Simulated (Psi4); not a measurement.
**M06-2X/def2-SVP run of GeSiH5Cl (SMILES [SiH3][GeH2][Cl])**

What is the energy change on altering one bond length of GeSiH5Cl at M06-2X/def2-SVP? 

The calculation is run with Psi4 1.11.

4 further runs of the same task are left out: 3 that didn't finish, 1 set aside as unsound or not needed. Runs told in other sessions of the task aren't counted.

### 1 The system as given

GeSiH5Cl: 8 atoms, total charge 0, spin state singlet. SMILES: `[SiH3][GeH2][Cl]`. Geometry: relaxed at PBE0-D4/def2-TZVP.

Bond lengths: Si1–Ge2 2.380 Å, Ge2–Cl3 2.169 Å, Si1–H4 1.487 Å, Si1–H5 1.484 Å, Si1–H6 1.484 Å, Ge2–H7 1.537 Å, Ge2–H8 1.537 Å. Some angles: Si1–Ge2–Cl3 106.5°, Si1–Ge2–H7 114.0°, Si1–Ge2–H8 114.0°, Cl3–Ge2–H7 106.1°, Cl3–Ge2–H8 106.1°, Ge2–Si1–H4 109.5°, Ge2–Si1–H5 108.9°, Ge2–Si1–H6 108.9°, H7–Ge2–H8 109.6°, H4–Si1–H5 109.7°.

### 2 Energy and gradient at M06-2X/def2-SVP

clgeh5si.inp reads:

```
memory 2200 MB

molecule {
  0 1
  Si    -0.863600     0.827300    -0.302500
  Ge     0.738300    -0.882000     0.118400
  Cl     1.963100    -0.183700     1.766200
  H     -1.744900     0.416200    -1.427300
  H     -0.149800     2.078700    -0.658900
  H     -1.678500     1.035600     0.920200
  H      1.703100    -1.135200    -1.051200
  H      0.124600    -2.213900     0.579200
  units angstrom
  symmetry c1
  no_reorient
  no_com
}

set {
  basis def2-SVP
  puream true
  e_convergence 1e-09
  d_convergence 1e-08
  scf_type pk
  dft_radial_points 99
  dft_spherical_points 590
}

E, wfn = gradient("m06-2x", return_wfn=True)
oeprop(wfn, "WIBERG_LOWDIN_INDICES", "MAYER_INDICES", "DIPOLE", title="M06-2X")
print_variables()
```

Command:

```
psi4 clgeh5si.inp clgeh5si.out -n 1
```

clgeh5si.out:

```text
[...]
  Running in c1 symmetry.
[...]
  Nuclear repulsion =  338.365643184902012
[...]
  Multiplicity = 1
[...]
  Nalpha       = 34
  Nbeta        = 34
[...]
    Number of basis functions: 93
[...]
   @RKS iter   1: -2827.94236999050918   -2.54559e+00   2.44181e-02 DIIS/ADIIS
[...]
   @RKS iter  11: -2829.19678541394615   -2.27374e-12   3.90964e-09 DIIS
[...]
    Orbital Energies [Eh]
    ---------------------
    Doubly Occupied:
       1A   -400.980419     2A   -102.615631     3A    -67.021027
       4A    -50.529428     5A    -45.069631     6A    -45.068571
       7A    -45.068446     8A     -9.785616     9A     -7.511370
      10A     -7.506591    11A     -7.506585    12A     -6.526609
      13A     -5.565838    14A     -4.694127    15A     -4.689569
      16A     -4.689375    17A     -3.878093    18A     -3.877419
      19A     -3.877310    20A     -1.430731    21A     -1.427499
      22A     -1.427395    23A     -1.423506    24A     -1.422765
      25A     -0.897662    26A     -0.652489    27A     -0.585089
      28A     -0.442087    29A     -0.438221    30A     -0.415057
      31A     -0.414042    32A     -0.399074    33A     -0.362211
      34A     -0.337374
[...]
  @RKS Final Energy: -2829.19678541394615
   => Energetics <=
    Nuclear Repulsion Energy =            338.3656431849020123
    One-Electron Energy =               -4609.1426364973194723
    Two-Electron Energy =                1503.0444798257196908
    DFT Exchange-Correlation Energy =     -61.4642719272487668
    Empirical Dispersion Energy =           0.0000000000000000
    VV10 Nonlocal Energy =                  0.0000000000000000
    Total Energy =                      -2829.1967854139465999
[...]
  -Total Gradient:
     Atom            X                  Y                   Z
    ------   -----------------  -----------------  -----------------
       1        0.001343691821    -0.001187785717     0.000530493258
       2        0.000588009350     0.003323584565     0.002767533841
       3       -0.003136359194    -0.002940279000    -0.004982128289
       4        0.000201714836    -0.000146159323     0.000097097564
       5       -0.000151196774    -0.000240881576    -0.000028784664
       6        0.000077388668    -0.000082679051    -0.000270232164
       7       -0.000351383604     0.000070572802     0.001846460756
       8        0.001396866096     0.001256003313     0.000044675324
[...]
 Multipole Moments:
 ------------------------------------------------------------------------------------
     Multipole            Electronic (a.u.)      Nuclear  (a.u.)        Total (a.u.)
 ------------------------------------------------------------------------------------
 L = 1.  Multiply by 2.5417464519 to convert [e a0] to [Debye]
 Dipole X            :        -82.1211145           81.5651149           -0.5559996
 Dipole Y            :         36.8827871          -37.0070736           -0.1242865
 Dipole Z            :        -53.4215261           52.8012156           -0.6203105
 Magnitude           :                                                    0.8422397
[...]
```

It took 57 s on 1 thread of Intel Xeon Platinum 8259CL at 2.50GHz (Skylake/Cascade Lake), shared host; peak memory 1.1 GiB.

### 3 The distorted shape, same level

clgeh5si.xyz reads:

```xyz
8
ClGeH5Si
Si    -1.346022     0.953906     0.282326
Ge     0.255878    -0.755394     0.703226
Cl     1.480678    -0.057094     2.351026
H     -2.227322     0.542806    -0.842474
H     -0.632222     2.205306    -0.074074
H     -2.160922     1.162206     1.505026
H      1.703100    -1.135200    -1.051200
H     -0.357822    -2.087294     1.164026
```

calc.py reads:

```python
import psi4

psi4.set_memory('2200 MB')
psi4.set_num_threads(1)
psi4.set_output_file('output.dat', False)

with open('clgeh5si.xyz') as f:
    atoms = ''.join(f.readlines()[2:])
geom = psi4.geometry('0 1\n' + atoms + 'symmetry c1')

options = {'basis': 'def2-SVP', 'reference': 'rks', 'puream': True, 'e_convergence': 1e-09, 'd_convergence': 1e-08, 'scf_type': 'pk', 'dft_radial_points': 99, 'dft_spherical_points': 590}
psi4.set_options(options)

e_tot, wfn = psi4.gradient('m06-2x', return_wfn=True)
print('gradient / Eh bohr^-1')
print(e_tot.np.round(6))
print(f'energy = {wfn.energy():.10f} Eh')
for k, v in sorted(psi4.core.scalar_variables().items()):
    print(f'{k:45s} {v:18.10f}')
```

Command:

```
python calc.py
```

output.dat, cut to the lines that bear on the results:

```text
[...]
  Running in c1 symmetry.
[...]
  Nuclear repulsion =  333.756396939185777
[...]
  Multiplicity = 1
[...]
  Nalpha       = 34
  Nbeta        = 34
[...]
    Number of basis functions: 93
[...]
   @RKS iter   1: -2827.71037491157631   -2.57102e+00   2.46690e-02 DIIS/ADIIS
[...]
   @RKS iter  12: -2829.12385416407369   -5.00222e-12   3.59006e-09 DIIS
[...]
  @RKS Final Energy: -2829.12385416407369
   => Energetics <=
    Nuclear Repulsion Energy =            333.7563969391857768
    One-Electron Energy =               -4599.0216489686627028
    Two-Electron Energy =                1497.5525946210291295
    DFT Exchange-Correlation Energy =     -61.4111967556260367
    Empirical Dispersion Energy =           0.0000000000000000
    VV10 Nonlocal Energy =                  0.0000000000000000
    Total Energy =                      -2829.1238541640736912
[...]
 Multipole Moments:
 ------------------------------------------------------------------------------------
     Multipole            Electronic (a.u.)      Nuclear  (a.u.)        Total (a.u.)
 ------------------------------------------------------------------------------------
 L = 1.  Multiply by 2.5417464519 to convert [e a0] to [Debye]
 Dipole X            :          5.1745750           -6.0753888           -0.9008138
 Dipole Y            :         -6.5515831            6.6013950            0.0498118
 Dipole Z            :          2.2598681           -2.4651036           -0.2052356
 Magnitude           :                                                    0.9252397
[...]
  -Total Gradient:
     Atom            X                  Y                   Z
    ------   -----------------  -----------------  -----------------
       1        0.001235570413    -0.004544649366     0.005466278626
       2       -0.035704165228     0.010066117370     0.041280988451
       3       -0.001824873783    -0.001068702065    -0.001267212349
       4       -0.000394102734     0.000547906078    -0.000498620647
       5       -0.000313777312     0.000411326592    -0.000512398873
       6       -0.000602933330     0.001063294817    -0.001194416607
       7        0.039272999561    -0.009722324721    -0.045426263597
       8       -0.001713100427     0.003290819821     0.002130374275
[...]
```

Standard output:

```text
gradient / Eh bohr^-1
[[ 0.001236 -0.004545  0.005466]
 [-0.035704  0.010066  0.041281]
 [-0.001825 -0.001069 -0.001267]
 [-0.000394  0.000548 -0.000499]
 [-0.000314  0.000411 -0.000512]
 [-0.000603  0.001063 -0.001194]
 [ 0.039273 -0.009722 -0.045426]
 [-0.001713  0.003291  0.00213 ]]
energy = -2829.1238541641 Eh
CURRENT ENERGY                                  -2829.1238541641
CURRENT REFERENCE ENERGY                        -2829.1238541641
DD SOLVATION ENERGY                                 0.0000000000
DFT FUNCTIONAL TOTAL ENERGY                     -2829.1238541641
DFT TOTAL ENERGY                                -2829.1238541641
DFT VV10 ENERGY                                     0.0000000000
DFT XC ENERGY                                     -61.4111967556
GRID ELECTRONS ALPHA                               34.0000004937
GRID ELECTRONS BETA                                34.0000004937
GRID ELECTRONS TOTAL                               68.0000009874
NUCLEAR REPULSION ENERGY                          333.7563969392
ONE-ELECTRON ENERGY                             -4599.0216489687
PCM POLARIZATION ENERGY                             0.0000000000
PE ENERGY                                           0.0000000000
SCF ITERATION ENERGY                            -2829.1238541641
SCF ITERATIONS                                     12.0000000000
SCF TOTAL ENERGY                                -2829.1238541641
TWO-ELECTRON ENERGY                              1497.5525946210
XC GRID RADIAL POINTS                              99.0000000000
XC GRID SPHERICAL POINTS                          590.0000000000
XC GRID TOTAL POINTS                           441769.0000000000
```

It took 53 s on 1 thread of Intel Xeon Platinum 8259CL at 2.50GHz (Skylake/Cascade Lake), shared host; peak memory 1.1 GiB.

### 4 What came out

Level: M06-2X/def2-SVP.

```
                                                          quantity           value
                                         first shape: total energy  -2829.19679 Eh
                                        first shape: dipole moment          2.14 D
                                          first shape: HOMO energy        -9.18 eV
                                          first shape: LUMO energy         0.43 eV
                                        first shape: HOMO–LUMO gap         9.61 eV
                             first shape: largest force on an atom      0.338 eV/Å
                                     distorted shape: total energy  -2829.12385 Eh
                                    distorted shape: dipole moment          2.35 D
                                      distorted shape: HOMO energy        -8.56 eV
                                      distorted shape: LUMO energy        -1.20 eV
                                    distorted shape: HOMO–LUMO gap         7.36 eV
                         distorted shape: largest force on an atom      3.128 eV/Å
energy change with the Ge2–H7 bond stretched from 1.537 to 2.306 Å        1.985 eV
```

With the Ge2–H7 bond stretched from 1.537 to 2.306 Å the energy rises by 1.98 eV (46 kcal/mol). The first shape isn't relaxed at this level, so the change isn't measured from a minimum. The largest force (first shape) is 0.34 eV/Å: the shape isn't a stationary point for this species at this level.
